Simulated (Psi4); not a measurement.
# A workflow on MnH (SMILES [H][Mn]), part 3 of 3

Psi4 1.11.

**6. What came out**

This closing draws on all 3 parts.

```
                                                              quantity           value
                    run 1, UB97-3c/def2-mTZVP: total energy at the end  -1151.72722 Eh
                              run 1, UB97-3c/def2-mTZVP: dipole moment          1.24 D
         run 1, UB97-3c/def2-mTZVP: HOMO energy (highest over α and β)        -3.86 eV
                                run 1, UB97-3c/def2-mTZVP: bond length         1.825 Å
                                       run 1, UB97-3c/def2-mTZVP: ⟨S²⟩          12.004
                                    sextet cation, run 2: total energy  -1151.47511 Eh
              sextet cation, run 2: HOMO energy (highest over α and β)       -13.15 eV
               sextet cation, run 2: LUMO energy (lowest over α and β)       -12.12 eV
                                            sextet cation, run 2: ⟨S²⟩           8.754
                         sextet cation, run 3: total energy at the end  -1151.47993 Eh
              sextet cation, run 3: HOMO energy (highest over α and β)       -13.27 eV
               sextet cation, run 3: LUMO energy (lowest over α and β)       -12.37 eV
                                     sextet cation, run 3: bond length         1.641 Å
                                            sextet cation, run 3: ⟨S²⟩           8.754
                               run 4, UB97-3c/def2-mTZVP: total energy  -1151.72268 Eh
                              run 4, UB97-3c/def2-mTZVP: dipole moment          0.81 D
         run 4, UB97-3c/def2-mTZVP: HOMO energy (highest over α and β)        -3.57 eV
                                       run 4, UB97-3c/def2-mTZVP: ⟨S²⟩          12.003
adiabatic ionisation energy (to the sextet cation, no zero-point term)        6.729 eV
```

In words: The adiabatic ionisation energy (to the sextet cation, no zero-point term) is 6.73 eV (155 kcal/mol). The optimisation (run 1, UB97-3c/def2-mTZVP) took 6 steps and changed the energy by -0.150 eV. Experiment gives 1.731 Å for the bond length (Huber and Herzberg, Constants of Diatomic Molecules), so the computed value is 0.094 Å (5 %) too high. The optimisation (sextet cation, run 3) took 6 steps and changed the energy by -0.131 eV.

Cost: 4 timed runs behind this (inputs of 2 atoms) needed 3.6 to 11 s of wall time each, on one thread of Intel Xeon 6975P-C (Granite Rapids). The hosts were shared, so the times are rough.
